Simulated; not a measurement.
# W4Se7S: gaps at several levels of theory, part 2 of 3

Aim: the gap, band edges and levels at named points of W4Se7S.

DFT PBE+D3(BJ), scalar-relativistic, plane waves, PAW.

### 4 Relaxing cell and atoms

File input.yaml:

```yaml
crystal:
  lattice:
    - [6.5239585214, -0.0012844363, 0.0004327253]
    - [-1.6315458026, 2.8259202307, 0.0]
    - [0.0008529555, 0.0004924541, 12.7294861226]
  atoms:
    - { symbol: W, position: [0.1668219427, 0.6668219427, 0.2506022573] }
    - { symbol: W, position: [0.6663130998, 0.6663130998, 0.2509287803] }
    - { symbol: W, position: [0.3301272964, 0.3301272964, 0.7468378473] }
    - { symbol: W, position: [0.8368201562, 0.3368201562, 0.7468497764] }
    - { symbol: S, position: [0.1669887041, 0.6669887041, 0.6269701949] }
    - { symbol: Se, position: [0.6665843199, 0.6665843199, 0.6143551289] }
    - { symbol: Se, position: [0.3335386514, 0.3335386514, 0.1179347805] }
    - { symbol: Se, position: [0.8329860405, 0.3329860405, 0.118062878] }
    - { symbol: Se, position: [0.167339685, 0.667339685, 0.8814273836] }
    - { symbol: Se, position: [0.6661936019, 0.6661936019, 0.8787961257] }
    - { symbol: Se, position: [0.3323491039, 0.3323491039, 0.3837766012] }
    - { symbol: Se, position: [0.8339373985, 0.3339373985, 0.383458246] }
basis:
  ecutwfc: 420
kpoints:
  mp_grid: { grid: [10, 10, 2] }
hamiltonian:
  xc: pbe
  dispersion: d3bj
scf:
  occupations: { method: gaussian, width: 0.02 }
output:
  forces: true
  stress: true
  eigenvalues: true
relax:
  adjacent_minimum: "off"
  f_tol: 0.005
  max_steps: 80
  cell: { stress_tol: 0.05 }
```

Started as:

```bash
dft run input.yaml --threads 4 --pin off --max-ram 10240MiB --backend cpu --events-out ev --progress --plain --runs-dir out
```

Log:

```text
Warning: RAYON_NUM_THREADS=4 ignored (pool sized by the plan → 4); use --threads N
Engine: dft, x86_64-unknown-linux-gnu
Pseudopotentials: kind: paw
Pseudopotential: W, paw, valence charge 14, recommended cutoff 420 eV (normal), W.paw
Pseudopotential: S, paw, valence charge 6, recommended cutoff 420 eV (normal), S.paw
Pseudopotential: Se, paw, valence charge 16, recommended cutoff 420 eV (normal), Se.paw
Functional definition: PBE
  parameter kappa = 0.804
  parameter beta = 0.06672455060314922
  exchange = pbe_x(kappa = kappa, mu = beta*pi^2/3)
  correlation = pbe_c(beta = beta)
Crystal: 12 atoms, lattice volume = 234.657 Å³
Basis set: ecut = 420 eV, 4615 PW (Γ), exchange–correlation on 90×48×180 points (8 copies of the dense FFT grid, shifted against one another)
Bands: 105, of which v1, the nominal top of the filled ones, is band 87 counted from 1 (86 counted from 0)
Symmetry: 2 space group operations
Space group: Pm (ITA 6), of the structure as read, at distance tolerance 6.2e-5 Å
k-points: 72 of 200 (time reversal used)
Non-local potential: W, projectors of the file, l = 0: 3, l = 1: 2, l = 2: 2, l = 3: 1
Non-local potential: S, projectors of the file, l = 0: 2, l = 1: 2, l = 2: 2
Non-local potential: Se, projectors of the file, l = 0: 2, l = 1: 2, l = 2: 3, l = 3: 1
PAW form: soft (Blöchl's): semilocal exchange-correlation on the pseudo side does not see the compensation charge
PAW one-centre angular grid: W, 590 points (default); XC on 64 Gauss nodes
PAW one-centre angular grid: S, 110 points (default); XC on 64 Gauss nodes
PAW one-centre angular grid: Se, 590 points (default); XC on 64 Gauss nodes
Initial density: superposition of atomic densities (neutral atoms: chi_scale 0, normalization atom), corrected by the library's trained network
Initial wavefunctions: pseudopotential atomic-orbital guess
Functional: x = pbe(κ = 0.804, μ = 0.2195149727645171), c = pbe(β = 0.06672455060314922)
SCF iter   1: F=—  HF=-80737.304210 eV  |F-HF|=—  |Δ(HF+E_count)|=         —  Δρ=4.56e-3  dr2=3.42e-2  ethr=1.77e-3  ⟨swp⟩=6.1  Hψ=27911  notcnv=0  defer=95
preconditioner: auto → Resta (q_TF=auto, 2.596 Å⁻¹)  ε∞=6.5  [insulator: Δε(μ)=0.858 eV  Ē_g=8.762 eV  σ=0.020 eV  W_gap=1.00  n_scr=72 (ndim 8)  ℏωp=20.6 eV  f_vac=0.032  D(μ)=0.00/eV (n_scr^D=0)  ε∞_Penn≈6.5]
SCF iter   2: F=—  HF=-80737.318009 eV  |F-HF|=—  |Δ(HF+E_count)|=   1.38e-2  Δρ=2.63e-3  dr2=5.31e-3  ethr=1.96e-5  ⟨swp⟩=2.0  Hψ=10678  notcnv=0  defer=828
SCF iter   3: F=—  HF=-80737.324449 eV  |F-HF|=—  |Δ(HF+E_count)|=   6.44e-3  Δρ=1.19e-3  dr2=1.62e-3  ethr=3.05e-6  ⟨swp⟩=2.0  Hψ=9198  notcnv=0  defer=828
SCF iter   4: F=—  HF=-80737.326141 eV  |F-HF|=—  |Δ(HF+E_count)|=   1.69e-3  Δρ=3.20e-4  dr2=6.84e-4  ethr=9.28e-7  ⟨swp⟩=2.0  Hψ=9547  notcnv=0  defer=828
SCF iter   5: F=—  HF=-80737.326064 eV  |F-HF|=—  |Δ(HF+E_count)|=   7.63e-5  Δρ=8.15e-5  dr2=2.67e-5  ethr=3.93e-7  ⟨swp⟩=2.0  Hψ=8582  notcnv=0  defer=828
SCF iter   6: F=—  HF=-80737.326053 eV  |F-HF|=—  |Δ(HF+E_count)|=   1.15e-5  Δρ=3.50e-5  dr2=5.76e-6  ethr=1.54e-8  ⟨swp⟩=2.0  Hψ=9163  notcnv=0  defer=828
SCF iter   7: F=—  HF=-80737.326053 eV  |F-HF|=—  |Δ(HF+E_count)|=   3.75e-7  Δρ=1.23e-5  dr2=7.41e-7  ethr=3.31e-9  ⟨swp⟩=2.0  Hψ=12364  notcnv=0  defer=828
SCF iter   8: F=—  HF=-80737.326053 eV  |F-HF|=—  |Δ(HF+E_count)|=   1.19e-7  Δρ=6.30e-6  dr2=2.19e-7  ethr=4.26e-10  ⟨swp⟩=2.0  Hψ=8999  notcnv=0  defer=828
SCF iter   9: F=-80737.326053 eV  HF=-80737.326053 eV  |F-HF|=1.74e-8  |Δ(HF+E_count)|=   9.91e-9  Δρ=2.75e-6  dr2=3.61e-8  ethr=5.75e-11  ⟨swp⟩=9.6  Hψ=32103  notcnv=0
SCF 1 converged in 9 iterations: F = -80737.326053 eV  dr2 = 3.61e-8
relax step   1: F+E_penalty+E_count = -80737.32605334 eV  Δ(F+E_penalty+E_count) = +0.000e0 eV  max|allowed force component| = 7.434e-3 eV/Å  Δτ_max = 0.0000 Å  P = +0.001 GPa  Ω = 234.657 Å³  (9 SCF iters, dr2 threshold 1.00e-7 eV, accepted)
Crystal: 12 atoms, lattice volume = 234.637 Å³
Initial density: handed on by an earlier stage of this run
Initial wavefunctions: those handed on with the density
iter 1 solved again at ethr=2.45e-7 eV; its pass at ethr=3.10e-3 eV (dr2=4.26e-4 eV) is discarded
SCF iter   1: F=—  HF=-80737.326062 eV  |F-HF|=—  |Δ(HF+E_count)|=         —  Δρ=3.98e-4  dr2=4.16e-4  ethr=2.45e-7  ⟨swp⟩=2.8  Hψ=24789  notcnv=0
preconditioner: auto → Resta (q_TF=auto, 2.596 Å⁻¹)  ε∞=6.5  [insulator: Δε(μ)=0.866 eV  Ē_g=8.761 eV  σ=0.020 eV  W_gap=1.00  n_scr=72 (ndim 8)  ℏωp=20.6 eV  f_vac=0.030  D(μ)=0.00/eV (n_scr^D=0)  ε∞_Penn≈6.5]
SCF iter   2: F=—  HF=-80737.326022 eV  |F-HF|=—  |Δ(HF+E_count)|=   3.99e-5  Δρ=2.01e-4  dr2=5.05e-5  ethr=2.39e-7  ⟨swp⟩=1.8  Hψ=7770  notcnv=0
SCF iter   3: F=—  HF=-80737.326013 eV  |F-HF|=—  |Δ(HF+E_count)|=   8.78e-6  Δρ=9.48e-5  dr2=1.29e-5  ethr=2.90e-8  ⟨swp⟩=2.8  Hψ=12474  notcnv=0
SCF iter   4: F=—  HF=-80737.325996 eV  |F-HF|=—  |Δ(HF+E_count)|=   1.66e-5  Δρ=1.54e-5  dr2=9.14e-7  ethr=7.39e-9  ⟨swp⟩=3.0  Hψ=14047  notcnv=0
SCF iter   5: F=—  HF=-80737.325996 eV  |F-HF|=—  |Δ(HF+E_count)|=   2.82e-8  Δρ=9.62e-6  dr2=5.49e-7  ethr=5.25e-10  ⟨swp⟩=2.0  Hψ=13511  notcnv=0
SCF iter   6: F=—  HF=-80737.325996 eV  |F-HF|=—  |Δ(HF+E_count)|=   1.65e-8  Δρ=3.43e-6  dr2=6.33e-8  ethr=3.16e-10  ⟨swp⟩=2.0  Hψ=8977  notcnv=0
SCF iter   7: F=—  HF=-80737.325996 eV  |F-HF|=—  |Δ(HF+E_count)|=   6.77e-9  Δρ=1.59e-6  dr2=1.35e-8  ethr=3.64e-11  ⟨swp⟩=2.0  Hψ=12850  notcnv=0
SCF iter   8: F=—  HF=-80737.325996 eV  |F-HF|=—  |Δ(HF+E_count)|=   1.10e-8  Δρ=1.04e-6  dr2=7.24e-9  ethr=1.99e-12  ⟨swp⟩=5.3  Hψ=27225  notcnv=0
SCF iter   9: F=-80737.325996 eV  HF=-80737.325996 eV  |F-HF|=2.91e-10  |Δ(HF+E_count)|=  4.66e-10  Δρ=2.30e-7  dr2=1.66e-10  ethr=1.99e-12  ⟨swp⟩=3.0  Hψ=26990  notcnv=0
SCF 2 converged in 9 iterations: F = -80737.325996 eV  dr2 = 1.66e-10
relax step   2: F+E_penalty+E_count = -80737.32599639 eV  Δ(F+E_penalty+E_count) = +5.695e-5 eV  max|allowed force component| = 9.353e-3 eV/Å  Δτ_max = 0.0045 Å  P = -0.003 GPa  Ω = 234.637 Å³  energy of the carried Pulay correction = +3.603e-6 eV  (9 SCF iters, dr2 threshold 3.45e-9 eV, rejected (line search))
Crystal: 12 atoms, lattice volume = 234.649 Å³
iter 1 solved again at ethr=1.72e-7 eV; its pass at ethr=3.10e-3 eV (dr2=2.98e-4 eV) is discarded
SCF iter   1: F=—  HF=-80737.326105 eV  |F-HF|=—  |Δ(HF+E_count)|=         —  Δρ=3.32e-4  dr2=2.91e-4  ethr=1.72e-7  ⟨swp⟩=2.6  Hψ=24711  notcnv=0
preconditioner: auto → Resta (q_TF=auto, 2.596 Å⁻¹)  ε∞=6.5  [insulator: Δε(μ)=0.868 eV  Ē_g=8.761 eV  σ=0.020 eV  W_gap=1.00  n_scr=72 (ndim 8)  ℏωp=20.6 eV  f_vac=0.030  D(μ)=0.00/eV (n_scr^D=0)  ε∞_Penn≈6.5]
SCF iter   2: F=—  HF=-80737.326072 eV  |F-HF|=—  |Δ(HF+E_count)|=   3.30e-5  Δρ=1.68e-4  dr2=3.51e-5  ethr=1.67e-7  ⟨swp⟩=1.8  Hψ=7774  notcnv=0
SCF iter   3: F=—  HF=-80737.326071 eV  |F-HF|=—  |Δ(HF+E_count)|=   1.95e-6  Δρ=7.95e-5  dr2=8.98e-6  ethr=2.01e-8  ⟨swp⟩=2.8  Hψ=12389  notcnv=0
SCF iter   4: F=—  HF=-80737.326060 eV  |F-HF|=—  |Δ(HF+E_count)|=   1.10e-5  Δρ=1.25e-5  dr2=5.81e-7  ethr=5.16e-9  ⟨swp⟩=3.0  Hψ=14201  notcnv=0
SCF iter   5: F=—  HF=-80737.326060 eV  |F-HF|=—  |Δ(HF+E_count)|=   1.90e-8  Δρ=7.53e-6  dr2=3.32e-7  ethr=3.34e-10  ⟨swp⟩=2.0  Hψ=13498  notcnv=0
SCF iter   6: F=—  HF=-80737.326060 eV  |F-HF|=—  |Δ(HF+E_count)|=   8.53e-9  Δρ=2.95e-6  dr2=4.89e-8  ethr=1.91e-10  ⟨swp⟩=2.0  Hψ=9212  notcnv=0
SCF iter   7: F=—  HF=-80737.326060 eV  |F-HF|=—  |Δ(HF+E_count)|=   4.31e-9  Δρ=1.31e-6  dr2=9.12e-9  ethr=2.81e-11  ⟨swp⟩=2.0  Hψ=12714  notcnv=0
SCF iter   8: F=—  HF=-80737.326060 eV  |F-HF|=—  |Δ(HF+E_count)|=   7.39e-9  Δρ=8.66e-7  dr2=5.02e-9  ethr=5.24e-12  ⟨swp⟩=2.0  Hψ=10056  notcnv=0
SCF iter   9: F=-80737.326060 eV  HF=-80737.326060 eV  |F-HF|=1.89e-10  |Δ(HF+E_count)|=  3.06e-10  Δρ=1.90e-7  dr2=1.12e-10  ethr=1.00e-12  ⟨swp⟩=3.9  Hψ=32356  notcnv=0
SCF 3 converged in 9 iterations: F = -80737.326060 eV  dr2 = 1.12e-10
relax step   3: F+E_penalty+E_count = -80737.32605955 eV  Δ(F+E_penalty+E_count) = -6.201e-6 eV  max|allowed force component| = 3.683e-3 eV/Å  Δτ_max = 0.0008 Å  P = -0.000 GPa  Ω = 234.649 Å³  energy of the carried Pulay correction = +1.329e-6 eV  (9 SCF iters, accepted)
Initial wavefunctions: pseudopotential atomic-orbital guess (no wavefunctions were taken with the density)
iter 1 solved again at ethr=4.95e-8 eV; its pass at ethr=3.10e-3 eV (dr2=8.61e-5 eV) is discarded
SCF iter   1: F=—  HF=-80737.326075 eV  |F-HF|=—  |Δ(HF+E_count)|=         —  Δρ=5.84e-7  dr2=9.44e-10  ethr=4.95e-8  ⟨swp⟩=3.8  Hψ=48011  notcnv=0
eigensolver tolerance schedule: the retry pair's looser diagonalisation over-reported the residual by 91239.65 of it (diagonalisation noise at an unbounded share of the residual, at the tolerance the schedule requests for it); recorded, not acted on — ethr = c·dr2/N_el stays at c = 1.0e-1
SCF iter   2: F=—  HF=-80737.326059 eV  |F-HF|=—  |Δ(HF+E_count)|=   1.56e-5  Δρ=2.86e-7  dr2=2.36e-10  ethr=1.00e-12  ⟨swp⟩=4.0  Hψ=22186  notcnv=0
SCF iter   3: F=-80737.326059 eV  HF=-80737.326059 eV  |F-HF|=4.37e-11  |Δ(HF+E_count)|=  1.46e-11  Δρ=1.97e-7  dr2=9.13e-11  ethr=1.00e-12  ⟨swp⟩=5.3  Hψ=25110  notcnv=0
SCF 4 converged in 3 iterations: F = -80737.326059 eV  dr2 = 9.13e-11
relax step   4: F+E_penalty+E_count = -80737.32605927 eV  Δ(F+E_penalty+E_count) = +2.743e-7 eV  max|allowed force component| = 3.684e-3 eV/Å  Δτ_max = 0.0000 Å  P = -0.000 GPa  Ω = 234.649 Å³  stress off target by 2.85e-3 GPa  SCF on the basis re-selected at this cell (its energy is not comparable with the rows above)  (3 SCF iters)
basis re-selected at this cell: Δ(F+E_penalty+E_count) = +2.743e-7 eV, ΔP = -0.000 GPa vs the last step (what re-selecting the basis moved, of the pressure what is left beyond the Pulay correction that the steps carried, after the strain that the cell walked since its last selection, with what the two solves' SCF thresholds leave and, on support functions, any second-order correction that the steps lacked; it is no measure of the basis error at this ecutwfc). This SCF's stress stands 2.85e-3 GPa from its target on what of the cell is left free (relax.cell.stress_tol is 5.00e-2 GPa) and its largest allowed force component is 3.68e-3 eV/Å (relax.f_tol is 5.00e-3 eV/Å): within both
SCF converged after 3 iterations
Free energy (F): -80737.326059 eV
Harris-Foulkes:  -80737.326059 eV  (|F-HF|=4.37e-11)
Internal energy: -80737.326059 eV  (E = F + TS)
E sigma→0 (E₀):  -80737.326059 eV
Fermi energy:    13.642116 eV
--- Per-component energies (eV) ---
  E_band       = -2985.622960
  E_kinetic    = 2748.595116
  E_local      = -21042.881290  (includes V_loc(G=0)·N_el)
  E_nonlocal   = -4135.908659
  E_hartree    = 10078.790171
  E_xc         = -1900.019689
  E_vxc        = -1737.782498  (∫ρ·V_xc dr)
  E_paw        = -48230.920567  (= ΣΔE_a)
  E_vpaw       = 1024.778892  (= ΣTr[D̂ρ^β])
  E_aug_tail   = -0.004478  (compensation charges beyond the density's cutoff)
  E_ewald      = -18249.332924
  E_disp       = -5.643738  (pairwise vdW)
  E_smearing   = -0.000000  (= −TS)
  E_closure    = 0.000000  (closes the sum)
  Σ components = -80737.326059   (vs F -80737.326059, Δ=0.00e0)
--- Forces (eV/Å), atoms counted from 1 ---
  atom   1  W      0.00042473     0.00024522     0.00013862
  atom   2  W      0.00032026     0.00018490     0.00003729
  atom   3  W     -0.00301818    -0.00174255    -0.00018951
  atom   4  W      0.00049341     0.00028487     0.00368370
  atom   5  S      0.00086206     0.00049771    -0.00009352
  atom   6  Se     0.00073110     0.00042210    -0.00098381
  atom   7  Se    -0.00039103    -0.00022576    -0.00008400
  atom   8  Se    -0.00025646    -0.00014807    -0.00054748
  atom   9  Se    -0.00065752    -0.00037962    -0.00264311
  atom  10  Se     0.00157213     0.00090767     0.00113174
  atom  11  Se    -0.00022622    -0.00013061     0.00006258
  atom  12  Se     0.00014561     0.00008407    -0.00051049
  max |Σ_I F_I| component: 2.01e-6 eV/Å
--- Stress (GPa, compression-positive) ---
        0.001292       0.002281       0.000830
        0.002281      -0.001342       0.000479
        0.000830       0.000479      -0.000999
  P = ⅓ Tr σ = -0.0003 GPa (-0.003 kbar)
--- Band table (eV; the first three rows and the last of 72) ---
  k-point 0: bands = ["-61.1936", "-61.1611", "-61.0134", "-61.0017", "-34.7802", "-34.7790", "-34.7769", "-34.7729", "-34.7529", "-34.7519", "-34.7488", "-34.7485", "-34.7384", "-34.7357", "-34.6930", "-34.6907", "-34.6710", "-34.6686", "-34.6580", "-34.6578", "-34.6571", "-34.6564", "-34.6521", "-34.6400", "-34.6374", "-34.6323", "-34.6315", "-34.6301", "-34.6296", "-34.6280", "-34.6255", "-34.6193", "-34.6165", "-34.6131", "-34.6129", "-34.6013", "-34.6002", "-34.5999", "-34.5874", "-25.5886", "-25.4702", "-25.4139", "-25.4122", "-25.4028", "-25.3318", "-25.3225", "-25.3179", "-25.2648", "-25.2188", "-25.1591", "-25.1585", "-2.2056", "-1.8866", "-1.0242", "-0.5024", "-0.0720", "0.1162", "0.1553", "0.3060", "5.8796", "6.1890", "6.5521", "7.1283", "7.4294", "7.6447", "8.1224", "8.9527", "9.3791", "9.4924", "9.9480", "10.2430", "10.3327", "10.4301", "10.6415", "10.6463", "10.7120", "11.4142", "11.4729", "11.6645", "11.7759", "11.7936", "11.8260", "11.8722", "11.9967", "12.1466", "12.2038", "13.2084", "15.3142", "15.4781", "15.4822", "15.6380", "15.6914", "15.8153", "15.8163", "15.9048", "15.9452", "15.9476", "16.1317", "16.1362", "16.1709", "16.9495", "17.1546", "17.3890", "17.6059", "17.7009"]
  k-point 1: bands = ["-61.1936", "-61.1611", "-61.0134", "-61.0017", "-34.7802", "-34.7790", "-34.7769", "-34.7729", "-34.7529", "-34.7519", "-34.7488", "-34.7485", "-34.7384", "-34.7357", "-34.6930", "-34.6907", "-34.6710", "-34.6686", "-34.6580", "-34.6578", "-34.6571", "-34.6564", "-34.6521", "-34.6400", "-34.6374", "-34.6323", "-34.6315", "-34.6301", "-34.6296", "-34.6280", "-34.6255", "-34.6193", "-34.6165", "-34.6131", "-34.6129", "-34.6013", "-34.6002", "-34.5999", "-34.5874", "-25.5886", "-25.4702", "-25.4139", "-25.4122", "-25.4028", "-25.3318", "-25.3225", "-25.3179", "-25.2648", "-25.2188", "-25.1591", "-25.1585", "-2.1127", "-2.0338", "-0.7687", "-0.7126", "-0.0559", "0.0544", "0.2246", "0.2840", "6.3026", "6.3484", "6.4099", "6.4386", "7.4459", "7.5062", "8.5362", "8.6987", "9.4965", "9.9408", "10.2526", "10.3294", "10.3350", "10.5072", "10.5637", "10.6409", "10.6434", "10.6481", "11.4207", "11.4877", "11.7559", "11.7862", "11.7896", "11.8491", "11.8926", "12.0633", "12.9153", "13.0544", "15.3136", "15.4758", "15.6245", "15.6822", "15.6824", "15.7799", "15.8259", "15.8352", "15.9900", "15.9917", "16.0870", "16.0903", "16.4791", "16.6613", "17.2219", "17.3179", "17.4697", "17.5773"]
  k-point 2: bands = ["-61.1928", "-61.1607", "-61.0123", "-61.0017", "-34.7799", "-34.7789", "-34.7766", "-34.7732", "-34.7529", "-34.7520", "-34.7489", "-34.7486", "-34.7382", "-34.7357", "-34.6926", "-34.6908", "-34.6711", "-34.6686", "-34.6579", "-34.6575", "-34.6570", "-34.6560", "-34.6524", "-34.6396", "-34.6374", "-34.6322", "-34.6316", "-34.6302", "-34.6297", "-34.6276", "-34.6257", "-34.6191", "-34.6165", "-34.6131", "-34.6130", "-34.6014", "-34.6003", "-34.5998", "-34.5873", "-25.5756", "-25.4655", "-25.4174", "-25.4137", "-25.3992", "-25.3494", "-25.3342", "-25.3129", "-25.2648", "-25.2323", "-25.1837", "-25.1643", "-2.0511", "-1.7331", "-0.9372", "-0.4345", "-0.0906", "0.1058", "0.1501", "0.3170", "6.0753", "6.4291", "6.7768", "7.3222", "7.5207", "7.6718", "8.1791", "8.9835", "9.2116", "9.3499", "9.7124", "9.9226", "10.1874", "10.3555", "10.5093", "10.7173", "10.7957", "10.8814", "10.9588", "11.0462", "11.2652", "11.5366", "11.5658", "11.9984", "12.1152", "12.3362", "12.4093", "12.9341", "15.0581", "15.3893", "15.4110", "15.4967", "15.5658", "15.6237", "15.6645", "15.7090", "15.8823", "15.9397", "15.9841", "16.1385", "16.2133", "16.5357", "17.0989", "17.5325", "17.7191", "18.3334"]
  k-point 71: bands = ["-61.1866", "-61.1564", "-61.0018", "-61.0017", "-34.7790", "-34.7768", "-34.7753", "-34.7731", "-34.7532", "-34.7526", "-34.7498", "-34.7490", "-34.7368", "-34.7351", "-34.6919", "-34.6891", "-34.6723", "-34.6686", "-34.6571", "-34.6563", "-34.6554", "-34.6540", "-34.6527", "-34.6381", "-34.6364", "-34.6327", "-34.6318", "-34.6308", "-34.6307", "-34.6272", "-34.6243", "-34.6176", "-34.6160", "-34.6142", "-34.6130", "-34.6015", "-34.6014", "-34.5987", "-34.5863", "-25.5701", "-25.5112", "-25.4465", "-25.4366", "-25.4271", "-25.4035", "-25.3664", "-25.3650", "-25.2663", "-25.2660", "-25.2653", "-25.2644", "-0.1248", "-0.0822", "0.0016", "0.0062", "0.2225", "0.2505", "0.2870", "0.3175", "7.0996", "7.1640", "7.2833", "7.2875", "7.6495", "7.6840", "7.8257", "7.8471", "8.4046", "8.5162", "8.5563", "8.5803", "9.2390", "9.3869", "9.3925", "9.4414", "9.6341", "9.7163", "9.7470", "9.8542", "10.7127", "10.8037", "10.8206", "10.8527", "12.1849", "12.2653", "12.3848", "12.4042", "14.7327", "14.8392", "14.9013", "14.9871", "15.5104", "15.6370", "15.7183", "15.7438", "16.0171", "16.0281", "16.0914", "16.1133", "17.4341", "17.4347", "17.5849", "17.6370", "19.1021", "19.2099"]
--- Relaxed structure (3 steps of the walk, 2 accepted, 1 SCFs on fresh bases) ---
  F+E_penalty+E_count = -80737.32605927 eV   max|allowed force component| = 3.684e-3 eV/Å   (the final SCF, on the basis selected at the relaxed cell)
  cell:  # Å, volume = 234.6494 Å³
    - [6.524114595049173, -0.0011666992769759125, 0.0005212862054104634]
    - [-1.631533839385767, 2.825899509838835, -1.4959181819396426e-12]
    - [0.0010258520704630617, 0.000592275974562545, 12.728756054436154]
  atoms:
    - { symbol: W, position: [0.16680938514654362, 0.6668093851465435, 0.2506535054375068] }
    - { symbol: W, position: [0.6663029625450703, 0.6663029625450702, 0.25097906523129504] }
    - { symbol: W, position: [0.33012974108723725, 0.3301297410872373, 0.7467810569506945] }
    - { symbol: W, position: [0.8368265479803886, 0.3368265479803884, 0.7468132377444271] }
    - { symbol: S, position: [0.16698327465725082, 0.6669832746572509, 0.6269145854695118] }
    - { symbol: Se, position: [0.666635209973171, 0.6666352099731708, 0.6142949453742543] }
    - { symbol: Se, position: [0.3335334762142801, 0.33353347621428003, 0.11798087747488746] }
    - { symbol: Se, position: [0.8329819512845495, 0.33298195128454955, 0.11810452313819204] }
    - { symbol: Se, position: [0.16733103549702633, 0.6673310354970263, 0.8813644180113439] }
    - { symbol: Se, position: [0.6662061448534818, 0.6662061448534817, 0.8787646703437458] }
    - { symbol: Se, position: [0.332334975951509, 0.33233497595150896, 0.3838342824387824] }
    - { symbol: Se, position: [0.8339252951094922, 0.33392529510949204, 0.38351483248535834] }
```

It took 3 min on 4 threads of Intel Xeon Platinum 8259CL at 2.50GHz (Skylake/Cascade Lake), shared host; peak memory 1.7 GiB.

The steps of the relaxation:

```
step  energy from step 1 (eV/cell)  largest force component (eV/Å)  pressure (GPa)  volume (Å³)
   1                        0.0000                          0.0074            0.00       234.66
   2                        0.0001                          0.0094            0.00       234.64
   3                        0.0000                          0.0037            0.00       234.65
   4                        0.0000                          0.0037            0.00       234.65
```

Step 1 is the start. Step 4 repeats the geometry before it on a plane-wave basis chosen anew for that cell, so its energy need not be comparable with the rows above. Step 2 was tried and not accepted.

|  | before | after | change |
| --- | --- | --- | --- |
| a (Å) | 6.524 | 6.524 | 0.0 % |
| b (Å) | 3.263 | 3.263 | 0.0 % |
| c (Å) | 12.729 | 12.729 | 0.0 % |
| volume (Å³/atom) | 19.55 | 19.55 | 0.0 % |
| shortest distance (Å) | 2.410 | 2.410 | 0.0 % |
| space group (0.01 Å) | Pm | Pm | same |

The run keeps the 2 symmetry operations of the start, so it could not have lowered the symmetry.

(Continued in part 3 of 3.)
